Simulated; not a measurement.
# BeP3Pd: one candidate structure, part 2 of 3

Aim: relax BeP3Pd from this start, tetragonal perovskite type (P4mm, No. 99), and see where it ends.

DFT PBE, scalar-relativistic, plane waves, PAW. The steps go on from the part before.

### Step 4. The relaxation (candidate A)

input.yaml reads:

```yaml
crystal:
  lattice:
    - [4.4199040208, 0.0, 0.0]
    - [0.0, 4.4199040208, 0.0]
    - [0.0, 0.0, 4.7250474709]
  atoms:
    - { symbol: Be, position: [0.0, 0.0, 0.3078373729] }
    - { symbol: P, position: [0.5, 0.5, 0.0564090863] }
    - { symbol: P, position: [0.0, 0.5, 0.263879039] }
    - { symbol: P, position: [0.5, 0.0, 0.263879039] }
    - { symbol: Pd, position: [0.5, 0.5, 0.5679954628] }
basis:
  ecutwfc: 420
kpoints:
  mp_grid: { grid: [8, 8, 8] }
hamiltonian:
  xc: pbe
scf:
  occupations: { method: gaussian, width: 0.1 }
output:
  forces: true
  stress: true
  eigenvalues: true
  write_density: true
  write_potential: true
  elf: true
  volumetric_format: npy
relax:
  adjacent_minimum: "off"
  f_tol: 0.01
  max_steps: 80
  cell: { stress_tol: 0.05 }
```

On the command line:

```bash
$ dft run input.yaml --threads 1 --pin off --max-ram 2560MiB --backend cpu --events-out ev --progress --plain --runs-dir out
```

Output:

```text
Warning: RAYON_NUM_THREADS=1 ignored (pool sized by the plan → 1); use --threads N
Engine: dft, aarch64-unknown-linux-gnu
Pseudopotentials: kind: paw
Pseudopotential: Be, paw, valence charge 2, recommended cutoff 420 eV (normal), Be.paw
Pseudopotential: P, paw, valence charge 5, recommended cutoff 420 eV (normal), P.paw
Pseudopotential: Pd, paw, valence charge 18, recommended cutoff 420 eV (normal), Pd.paw
Functional definition: PBE
  parameter kappa = 0.804
  parameter beta = 0.06672455060314922
  exchange = pbe_x(kappa = kappa, mu = beta*pi^2/3)
  correlation = pbe_c(beta = beta)
Crystal: 5 atoms, lattice volume = 92.306 Å³
Basis set: ecut = 420 eV, 1815 PW (Γ), exchange–correlation on 60×60×64 points (8 copies of the dense FFT grid, shifted against one another)
Bands: 23, of which v1, the nominal top of the filled ones, is band 18 counted from 1 (17 counted from 0)
Symmetry: 8 space group operations
Space group: P4mm (ITA 99), of the structure as read, at distance tolerance 4.5e-5 Å
k-points: 75 of 512 (time reversal used)
Non-local potential: Be, projectors of the file, l = 0: 2, l = 1: 2, l = 2: 1
Non-local potential: P, projectors of the file, l = 0: 2, l = 1: 2, l = 2: 2
Non-local potential: Pd, projectors of the file, l = 0: 2, l = 1: 2, l = 2: 2, l = 3: 1
PAW form: soft (Blöchl's): semilocal exchange-correlation on the pseudo side does not see the compensation charge
PAW one-centre angular grid: Be, 110 points (default); XC on 64 Gauss nodes
PAW one-centre angular grid: P, 110 points (default); XC on 64 Gauss nodes
PAW one-centre angular grid: Pd, 590 points (default); XC on 64 Gauss nodes
Initial density: superposition of atomic densities (neutral atoms: chi_scale 0, normalization atom), corrected by the library's trained network
Initial wavefunctions: pseudopotential atomic-orbital guess
Functional: x = pbe(κ = 0.804, μ = 0.2195149727645171), c = pbe(β = 0.06672455060314922)
SCF iter   1: F=—  HF=-9331.858536 eV  |F-HF|=—  |Δ(HF+E_count)|=         —  Δρ=4.12e-3  dr2=1.97e-2  ethr=1.77e-3  ⟨swp⟩=7.7  Hψ=9833  notcnv=0
preconditioner: auto → LDOS  [metal: Δε(μ)=0.024 eV  Ē_g=7.879 eV  σ=0.100 eV  W_gap=0.14  n_scr=18 (ndim 8)  ℏωp=20.1 eV  f_vac=0.073  D(μ)=2.82/eV (n_scr^D=18)  β→1.0]
SCF iter   2: F=—  HF=-9331.858664 eV  |F-HF|=—  |Δ(HF+E_count)|=   1.28e-4  Δρ=1.63e-3  dr2=3.23e-3  ethr=5.64e-5  ⟨swp⟩=2.1  Hψ=3267  notcnv=0  defer=16
SCF iter   3: F=—  HF=-9331.858244 eV  |F-HF|=—  |Δ(HF+E_count)|=   4.20e-4  Δρ=8.80e-4  dr2=1.27e-3  ethr=9.24e-6  ⟨swp⟩=2.0  Hψ=2894  notcnv=0  defer=16
SCF iter   4: F=—  HF=-9331.857918 eV  |F-HF|=—  |Δ(HF+E_count)|=   3.26e-4  Δρ=2.83e-4  dr2=1.18e-4  ethr=3.63e-6  ⟨swp⟩=2.1  Hψ=2406  notcnv=0  defer=16
SCF iter   5: F=—  HF=-9331.857896 eV  |F-HF|=—  |Δ(HF+E_count)|=   2.21e-5  Δρ=6.73e-5  dr2=5.79e-6  ethr=3.36e-7  ⟨swp⟩=2.3  Hψ=2455  notcnv=0  defer=16
SCF iter   6: F=—  HF=-9331.857959 eV  |F-HF|=—  |Δ(HF+E_count)|=   6.25e-5  Δρ=1.67e-5  dr2=2.46e-7  ethr=1.65e-8  ⟨swp⟩=2.0  Hψ=2622  notcnv=0  defer=16
SCF iter   7: F=-9331.857959 eV  HF=-9331.857959 eV  |F-HF|=1.76e-8  |Δ(HF+E_count)|=   4.98e-8  Δρ=5.47e-6  dr2=3.07e-8  ethr=2.86e-10  ⟨swp⟩=14.3  Hψ=13836  notcnv=0
SCF 1 converged in 7 iterations: F = -9331.857959 eV  dr2 = 3.07e-8
relax step   1: F+E_penalty+E_count = -9331.85795856 eV  Δ(F+E_penalty+E_count) = +0.000e0 eV  max|allowed force component| = 2.471e-1 eV/Å  Δτ_max = 0.0000 Å  P = -0.031 GPa  Ω = 92.306 Å³  (7 SCF iters, dr2 threshold 1.00e-7 eV, accepted)
Crystal: 5 atoms, lattice volume = 92.136 Å³
Initial density: handed on by an earlier stage of this run
Initial wavefunctions: those handed on with the density
iter 1 solved again at ethr=7.14e-6 eV; its pass at ethr=3.10e-3 eV (dr2=2.50e-3 eV) is discarded
SCF iter   1: F=—  HF=-9331.875288 eV  |F-HF|=—  |Δ(HF+E_count)|=         —  Δρ=1.81e-3  dr2=2.61e-3  ethr=7.14e-6  ⟨swp⟩=2.1  Hψ=10646  notcnv=0
preconditioner: auto → LDOS  [metal: Δε(μ)=0.032 eV  Ē_g=7.878 eV  σ=0.100 eV  W_gap=0.18  n_scr=18 (ndim 8)  ℏωp=20.1 eV  f_vac=0.071  D(μ)=2.74/eV (n_scr^D=18)  β→1.0]
SCF iter   2: F=—  HF=-9331.874891 eV  |F-HF|=—  |Δ(HF+E_count)|=   3.98e-4  Δρ=7.82e-4  dr2=8.48e-4  ethr=7.14e-6  ⟨swp⟩=2.1  Hψ=2895  notcnv=0
SCF iter   3: F=—  HF=-9331.874675 eV  |F-HF|=—  |Δ(HF+E_count)|=   2.16e-4  Δρ=3.10e-4  dr2=1.41e-4  ethr=2.42e-6  ⟨swp⟩=2.1  Hψ=2932  notcnv=0
SCF iter   4: F=—  HF=-9331.874724 eV  |F-HF|=—  |Δ(HF+E_count)|=   4.92e-5  Δρ=6.31e-5  dr2=5.71e-6  ethr=4.04e-7  ⟨swp⟩=2.1  Hψ=2489  notcnv=0
SCF iter   5: F=—  HF=-9331.874723 eV  |F-HF|=—  |Δ(HF+E_count)|=   6.60e-7  Δρ=1.99e-5  dr2=5.29e-7  ethr=1.63e-8  ⟨swp⟩=2.0  Hψ=2630  notcnv=0
SCF iter   6: F=-9331.874723 eV  HF=-9331.874723 eV  |F-HF|=2.09e-9  |Δ(HF+E_count)|=   2.41e-8  Δρ=4.49e-6  dr2=1.35e-8  ethr=1.43e-9  ⟨swp⟩=11.8  Hψ=13524  notcnv=0
SCF 2 converged in 6 iterations: F = -9331.874723 eV  dr2 = 1.35e-8
relax step   2: F+E_penalty+E_count = -9331.87472305 eV  Δ(F+E_penalty+E_count) = -1.676e-2 eV  max|allowed force component| = 1.643e-1 eV/Å  Δτ_max = 0.0170 Å  P = +0.054 GPa  Ω = 92.136 Å³  energy of the carried Pulay correction = +2.941e-5 eV  (6 SCF iters, dr2 threshold 5.00e-7 eV, accepted)
Crystal: 5 atoms, lattice volume = 92.054 Å³
Basis set: ecut = 420 eV, 1817 PW (Γ), exchange–correlation on 60×60×64 points (8 copies of the dense FFT grid, shifted against one another)
iter 1 solved again at ethr=1.70e-5 eV; its pass at ethr=3.10e-3 eV (dr2=5.95e-3 eV) is discarded
SCF iter   1: F=—  HF=-9331.884152 eV  |F-HF|=—  |Δ(HF+E_count)|=         —  Δρ=2.46e-3  dr2=6.50e-3  ethr=1.70e-5  ⟨swp⟩=2.1  Hψ=10733  notcnv=0
preconditioner: auto → LDOS  [metal: Δε(μ)=0.019 eV  Ē_g=7.863 eV  σ=0.100 eV  W_gap=0.10  n_scr=18 (ndim 8)  ℏωp=20.1 eV  f_vac=0.072  D(μ)=2.53/eV (n_scr^D=18)  β→1.0]
SCF iter   2: F=—  HF=-9331.883535 eV  |F-HF|=—  |Δ(HF+E_count)|=   6.17e-4  Δρ=1.14e-3  dr2=1.87e-3  ethr=1.70e-5  ⟨swp⟩=2.0  Hψ=2674  notcnv=0
SCF iter   3: F=—  HF=-9331.883062 eV  |F-HF|=—  |Δ(HF+E_count)|=   4.73e-4  Δρ=4.44e-4  dr2=3.27e-4  ethr=5.33e-6  ⟨swp⟩=2.0  Hψ=2923  notcnv=0
SCF iter   4: F=—  HF=-9331.883055 eV  |F-HF|=—  |Δ(HF+E_count)|=   7.39e-6  Δρ=1.01e-4  dr2=1.80e-5  ethr=9.35e-7  ⟨swp⟩=2.1  Hψ=2488  notcnv=0
SCF iter   5: F=—  HF=-9331.883052 eV  |F-HF|=—  |Δ(HF+E_count)|=   2.42e-6  Δρ=2.61e-5  dr2=9.91e-7  ethr=5.13e-8  ⟨swp⟩=2.3  Hψ=2653  notcnv=0
SCF iter   6: F=-9331.883052 eV  HF=-9331.883052 eV  |F-HF|=2.45e-9  |Δ(HF+E_count)|=   2.96e-8  Δρ=5.64e-6  dr2=2.40e-8  ethr=1.43e-9  ⟨swp⟩=12.6  Hψ=14054  notcnv=0
SCF 3 converged in 6 iterations: F = -9331.883052 eV  dr2 = 2.40e-8
relax step   3: F+E_penalty+E_count = -9331.88305242 eV  Δ(F+E_penalty+E_count) = -8.329e-3 eV  max|allowed force component| = 3.607e-2 eV/Å  Δτ_max = 0.0257 Å  P = -0.032 GPa  Ω = 92.054 Å³  energy of the carried Pulay correction = +4.365e-5 eV  (6 SCF iters, dr2 threshold 5.00e-7 eV, accepted)
[... 11 lines left out ...]
relax step   4: F+E_penalty+E_count = -9331.88360673 eV  Δ(F+E_penalty+E_count) = -5.543e-4 eV  max|allowed force component| = 3.936e-2 eV/Å  Δτ_max = 0.0201 Å  P = +0.024 GPa  Ω = 91.930 Å³  energy of the carried Pulay correction = +6.507e-5 eV  (6 SCF iters, dr2 threshold 8.13e-8 eV, accepted)
[... 9 lines left out ...]
relax step   5: F+E_penalty+E_count = -9331.88383798 eV  Δ(F+E_penalty+E_count) = -2.312e-4 eV  max|allowed force component| = 1.023e-2 eV/Å  Δτ_max = 0.0084 Å  P = -0.076 GPa  Ω = 91.969 Å³  energy of the carried Pulay correction = +5.830e-5 eV  (5 SCF iters, dr2 threshold 9.68e-8 eV, accepted)
[... 9 lines left out ...]
relax step   6: F+E_penalty+E_count = -9331.88389850 eV  Δ(F+E_penalty+E_count) = -6.052e-5 eV  max|allowed force component| = 7.543e-3 eV/Å  Δτ_max = 0.0027 Å  P = +0.003 GPa  Ω = 91.852 Å³  energy of the carried Pulay correction = +7.853e-5 eV  (5 SCF iters, dr2 threshold 1.84e-8 eV, accepted)
Basis set: ecut = 420 eV, 1793 PW (Γ), exchange–correlation on 60×60×72 points (8 copies of the dense FFT grid, shifted against one another)
Initial wavefunctions: pseudopotential atomic-orbital guess (no wavefunctions were taken with the density)
iter 1 solved again at ethr=2.44e-6 eV; its pass at ethr=3.10e-3 eV (dr2=8.54e-4 eV) is discarded
SCF iter   1: F=—  HF=-9331.883747 eV  |F-HF|=—  |Δ(HF+E_count)|=         —  Δρ=8.39e-5  dr2=3.07e-7  ethr=2.44e-6  ⟨swp⟩=3.1  Hψ=14346  notcnv=0
eigensolver tolerance schedule: the retry pair's looser diagonalisation over-reported the residual by 2780.34 of it (diagonalisation noise at an unbounded share of the residual, at the tolerance the schedule requests for it); recorded, not acted on — ethr = c·dr2/N_el stays at c = 1.0e-1
preconditioner: auto → LDOS  [metal: Δε(μ)=0.011 eV  Ē_g=7.867 eV  σ=0.100 eV  W_gap=0.06  n_scr=18 (ndim 8)  ℏωp=20.1 eV  f_vac=0.072  D(μ)=2.54/eV (n_scr^D=18)  β→1.0]
SCF iter   2: F=—  HF=-9331.883940 eV  |F-HF|=—  |Δ(HF+E_count)|=   1.92e-4  Δρ=9.86e-6  dr2=4.81e-8  ethr=8.78e-10  ⟨swp⟩=3.1  Hψ=3762  notcnv=0
SCF iter   3: F=—  HF=-9331.883939 eV  |F-HF|=—  |Δ(HF+E_count)|=   5.64e-8  Δρ=2.59e-6  dr2=6.43e-9  ethr=1.38e-10  ⟨swp⟩=2.0  Hψ=2960  notcnv=0
SCF iter   4: F=—  HF=-9331.883940 eV  |F-HF|=—  |Δ(HF+E_count)|=   4.38e-8  Δρ=1.01e-6  dr2=1.31e-9  ethr=1.84e-11  ⟨swp⟩=2.1  Hψ=2732  notcnv=0
SCF iter   5: F=—  HF=-9331.883940 eV  |F-HF|=—  |Δ(HF+E_count)|=   1.57e-9  Δρ=2.84e-7  dr2=6.93e-11  ethr=3.74e-12  ⟨swp⟩=2.1  Hψ=2620  notcnv=0
SCF iter   6: F=-9331.883940 eV  HF=-9331.883940 eV  |F-HF|=1.64e-11  |Δ(HF+E_count)|=  3.09e-10  Δρ=1.05e-7  dr2=1.04e-11  ethr=1.00e-12  ⟨swp⟩=8.8  Hψ=10015  notcnv=0
SCF 7 converged in 6 iterations: F = -9331.883940 eV  dr2 = 1.04e-11
relax step   7: F+E_penalty+E_count = -9331.88393952 eV  Δ(F+E_penalty+E_count) = -4.101e-5 eV  max|allowed force component| = 7.448e-3 eV/Å  Δτ_max = 0.0000 Å  P = +0.004 GPa  Ω = 91.852 Å³  stress off target by 4.38e-2 GPa  SCF on the basis re-selected at this cell (its energy is not comparable with the rows above)  (6 SCF iters)
basis re-selected at this cell: Δ(F+E_penalty+E_count) = -4.101e-5 eV, ΔP = +0.001 GPa vs the last step (what re-selecting the basis moved, of the pressure what is left beyond the Pulay correction that the steps carried, after the strain that the cell walked since its last selection, with what the two solves' SCF thresholds leave and, on support functions, any second-order correction that the steps lacked; it is no measure of the basis error at this ecutwfc). The dense FFT grid was sized anew with the basis: this SCF ran on 30×30×36 points, the steps before it on 30×30×32, so part of this shift can come from that change (see relax.cell in the input reference). This SCF's stress stands 4.38e-2 GPa from its target on what of the cell is left free (relax.cell.stress_tol is 5.00e-2 GPa) and its largest allowed force component is 7.45e-3 eV/Å (relax.f_tol is 1.00e-2 eV/Å): within both
SCF converged after 6 iterations
Free energy (F): -9331.883940 eV
Harris-Foulkes:  -9331.883940 eV  (|F-HF|=1.64e-11)
Internal energy: -9331.871258 eV  (E = F + TS)
E sigma→0 (E₀):  -9331.877599 eV
Entropy (-TS):   -0.012681 eV (-2.536 meV/atom)
Fermi energy:    7.959197 eV
--- Per-component energies (eV) ---
  E_band       = -329.282876
  E_kinetic    = 744.735208
  E_local      = -3731.671603  (includes V_loc(G=0)·N_el)
  E_nonlocal   = 323.205637
  E_hartree    = 1551.187588
  E_xc         = -371.868361
  E_vxc        = -413.426404  (∫ρ·V_xc dr)
  E_paw        = -5518.336691  (= ΣΔE_a)
  E_vpaw       = -354.500983  (= ΣTr[D̂ρ^β])
  E_aug_tail   = 0.000205  (compensation charges beyond the density's cutoff)
  E_ewald      = -2329.123242
  E_smearing   = -0.012681  (= −TS)
  E_closure    = 0.000000  (closes the sum)
  Σ components = -9331.883940   (vs F -9331.883940, Δ=0.00e0)
--- Forces (eV/Å), atoms counted from 1 ---
  atom   1  Be     0.00000000     0.00000000    -0.00120922
  atom   2  P     -0.00000000     0.00000000     0.00744850
  atom   3  P     -0.00000000     0.00000000    -0.00077228
  atom   4  P      0.00000000    -0.00000000    -0.00077228
  atom   5  Pd    -0.00000000     0.00000000    -0.00468997
  max |Σ_I F_I| component: 4.75e-6 eV/Å
--- Stress (GPa, compression-positive) ---
       -0.016442      -0.000000       0.000000
       -0.000000      -0.016442       0.000000
        0.000000       0.000000       0.043804
  P = ⅓ Tr σ = 0.0036 GPa (0.036 kbar)
--- Band table (eV; the first three rows and the last of 75) ---
  k-point 0: bands = ["-76.6910", "-42.6363", "-42.3558", "-42.3558", "-6.4253", "-0.9661", "-0.6924", "1.3620", "1.3620", "4.5109", "4.8027", "4.8027", "4.8156", "4.9169", "5.2515", "6.0348", "6.2790", "6.2790", "8.7188", "11.2891", "11.9544", "11.9544", "12.2732"]
  k-point 1: bands = ["-76.6910", "-42.6364", "-42.3558", "-42.3558", "-6.3917", "-0.9548", "-0.7124", "1.3267", "1.3267", "3.7143", "4.8590", "4.8877", "4.8877", "5.2014", "5.2554", "6.3286", "6.3286", "6.5247", "8.7367", "11.1407", "11.5203", "11.5203", "12.4866"]
  k-point 2: bands = ["-76.6910", "-42.6366", "-42.3558", "-42.3558", "-6.3075", "-0.9268", "-0.7767", "1.2466", "1.2466", "3.0006", "4.7233", "5.0051", "5.0829", "5.0829", "5.2647", "6.4815", "6.4815", "7.6944", "8.7765", "10.7085", "10.7085", "11.0498", "12.6301"]
  k-point 74: bands = ["-76.6910", "-42.6368", "-42.3564", "-42.3564", "-3.7566", "-3.3260", "-3.3260", "1.2093", "1.4202", "4.1379", "4.1379", "4.8871", "5.1372", "5.1372", "5.2829", "5.2832", "9.1027", "9.5630", "9.8574", "11.4789", "11.4789", "12.6600", "13.2824"]
--- Relaxed structure (6 steps of the walk, 6 accepted, 1 SCFs on fresh bases) ---
  F+E_penalty+E_count = -9331.88393952 eV   max|allowed force component| = 7.448e-3 eV/Å   (the final SCF, on the basis selected at the relaxed cell)
  cell:  # Å, volume = 91.8523 Å³
    - [4.360560554016901, -1.8835451708001882e-34, 1.9841971158648232e-32]
    - [-1.8835451708001882e-34, 4.360560554016901, 0.0]
    - [2.1211830664112954e-32, 0.0, 4.8306473700732795]
  atoms:
    - { symbol: Be, position: [6.361807192130883e-33, 3.2944368572595385e-83, 0.32223880458236853] }
    - { symbol: P, position: [0.5, 0.5, 0.045793557894401545] }
    - { symbol: P, position: [1.472801939000163e-32, 0.5, 0.2637515993023214] }
    - { symbol: P, position: [0.5, -5.541976110929297e-68, 0.2637515993023214] }
    - { symbol: Pd, position: [0.5, 0.5, 0.564464438918587] }
```

It took 2.2 min on 1 thread of Arm Neoverse V2, shared host; peak memory 0.42 GiB.

Relaxation path:

| step | E - E(step 1) (eV/cell) | largest force component (eV/Å) | pressure (GPa) | volume (Å³) |
| --- | --- | --- | --- | --- |
| 1 | 0.0000 | 0.2471 | -0.03 | 92.31 |
| 2 | -0.0168 | 0.1643 | 0.05 | 92.14 |
| 3 | -0.0251 | 0.0361 | -0.03 | 92.05 |
| 4 | -0.0256 | 0.0394 | 0.02 | 91.93 |
| 5 | -0.0259 | 0.0102 | -0.08 | 91.97 |
| 6 | -0.0259 | 0.0075 | 0.00 | 91.85 |
| 7 | -0.0260 | 0.0074 | 0.00 | 91.85 |

Step 1 is the start. Step 7 repeats the geometry before it on a plane-wave basis chosen anew for that cell, so its energy need not be comparable with the rows above.

|  | before | after | change |
| --- | --- | --- | --- |
| a (Å) | 4.420 | 4.361 | -1.3 % |
| b (Å) | 4.420 | 4.361 | -1.3 % |
| c (Å) | 4.725 | 4.831 | +2.2 % |
| volume (Å³/atom) | 18.46 | 18.37 | -0.5 % |
| shortest distance (Å) | 2.220 | 2.199 | -1.0 % |
| space group (0.01 Å) | P4mm | P4mm | same |

Forces and stress were held to the start's 8 operations: a distortion of lower symmetry was not tested.

Density in a lattice plane of the grid's cell (edges 4.36 and 4.83 Å, at 0.500 of the third edge), which holds P and Pd.

Ten even steps from ' ' (0.02 e/Å³) to '@' (13.68 e/Å³):
```
                                            
                                            
                                            
                                            
                                            
                  ..::--::..                
                ::==**##**==::              
              ..--##@@@@@@##--..            
              ..==##@@@@@@##==..            
              ..::++##%%##++::..            
                ..::======::..              
                    ......                  
                                            
                                            
                                            
                                            
                                            
                                            
                                            
                                            
```
Columns run along the first of these edges and rows up along the second, over one cell in 22 and 20 even steps from the bottom left corner. Atoms in the plane (fractional): P at (0.50, 0.05), P at (0.00, 0.26), Pd at (0.50, 0.56).

ELF in the same plane.

Ten even steps from ' ' (0.00) to '@' (0.85):
```
--------==**%%@@@@##++==++##@@@@%%**==------
........--++##%%@@@@@@@@@@@@@@%%##++--......
      ..::--++**##%%%%%%%%%%##**++--::..    
        ..::------==------==------::..      
        ..::::::::----------::::::::..      
      ....::::--==++++++++++==--::::....    
..........::::==++**++++++**++==::::........
--::::::::::--++**++==--==++**++--::::::::::
++++==--::::--++**++--::--++**++--::::--==++
%%%%##++--::--==****++==++****==--::--++##%%
@@@@%%##++--::--++++******++++--::--++##%%@@
%%%%@@%%##==--::----======----::--==##%%@@%%
::--++%%##**--::::::::::::::::::--**##%%++--
    ..**##**==------======------==**##**..  
    ..**%%##**++****######****++**##%%**..  
    ==%%@@%%####%%%%%%%%%%%%%%####%%@@%%==  
++**%%@@@@%%%%@@%%##==--==##%%@@%%%%@@@@%%**
@@@@@@@@%%%%@@@@%%--      --%%@@@@%%%%@@@@@@
%%%%%%####%%@@@@##..      ..##@@@@%%####%%%%
******++**##%%@@##::      ::##@@%%##**++****
```
Columns run along the first of these edges and rows up along the second, over one cell in 22 and 20 even steps from the bottom left corner. Atoms in the plane (fractional): P at (0.50, 0.05), P at (0.00, 0.26), Pd at (0.50, 0.56).

Both are smooth fields of the valence electrons: close to the nuclei they are not physical.

Maxima of ELF outside the ion cores: 0.92 on the P–Be line, 1.0 Å from P; 0.86 on the P–Pd line, 0.8 Å from P; 0.82 on the P–P line, 0.8 Å from P.

### Step 5. Changing settings: mp_grid.grid [12, 12, 12], xc pbesol

input.yaml reads:

```yaml
crystal:
  lattice:
    - [4.360560554, 0.0, 0.0]
    - [0.0, 4.360560554, 0.0]
    - [0.0, 0.0, 4.8306473701]
  atoms:
    - { symbol: Be, position: [0.0, 0.0, 0.3222388046] }
    - { symbol: P, position: [0.5, 0.5, 0.0457935579] }
    - { symbol: P, position: [0.0, 0.5, 0.2637515993] }
    - { symbol: P, position: [0.5, 0.0, 0.2637515993] }
    - { symbol: Pd, position: [0.5, 0.5, 0.5644644389] }
basis:
  ecutwfc: 420
kpoints:
  mp_grid: { grid: [12, 12, 12] }
hamiltonian:
  xc: pbesol
scf:
  occupations: { method: gaussian, width: 0.1 }
output:
  forces: true
  eigenvalues: true
  stress: true
```

On the command line:

```bash
$ dft run input.yaml --threads 1 --pin off --max-ram 2560MiB --backend cpu --events-out ev --progress --plain --runs-dir out
```

Output, cut to the lines that bear on the results:

```text
Warning: RAYON_NUM_THREADS=1 ignored (pool sized by the plan → 1); use --threads N
[...]
Pseudopotentials: kind: paw
Pseudopotential: Be, paw, valence charge 2, recommended cutoff 420 eV (normal), Be.paw
Pseudopotential: P, paw, valence charge 5, recommended cutoff 420 eV (normal), P.paw
Pseudopotential: Pd, paw, valence charge 18, recommended cutoff 420 eV (normal), Pd.paw
Functional definition: PBEsol
[...]
Crystal: 5 atoms, lattice volume = 91.852 Å³
[...]
  atom   2  P     -0.00000000     0.00000000    -0.13452233
  atom   3  P     -0.00000000    -0.00000000     0.13457204
  atom   4  P      0.00000000     0.00000000     0.13457204
  atom   5  Pd    -0.00000000     0.00000000    -0.21455998
[...]
--- Stress (GPa, compression-positive) ---
       -2.575642      -0.000000      -0.000000
       -0.000000      -2.575642      -0.000000
       -0.000000      -0.000000      -3.504220
  P = ⅓ Tr σ = -2.8852 GPa (-28.852 kbar)
--- Band table (eV; the first three rows and the last of 196) ---
[... band rows left out ...]
[...]
```

It took 40 s on 1 thread of Arm Neoverse V2, shared host; peak memory 0.56 GiB.

| run | ending | energy change | pressure (GPa) | gap (eV) | force (eV/Å) | cycles | time |
| --- | --- | --- | --- | --- | --- | --- | --- |
| step 4 | converged | - | 0.0 | 0.00 | 0.01 | - | 2.2 min |
| variant | converged | not comparable | -2.9 | 0.00 | 0.21 | 7 | 40 s |

After a change of functional the difference of the totals has no physical meaning; the pressure goes from 0.0 to -2.9 GPa and the largest force goes from 0.01 to 0.21 eV/Å. The k-point mesh changed too.

[end of part 2 of 3]
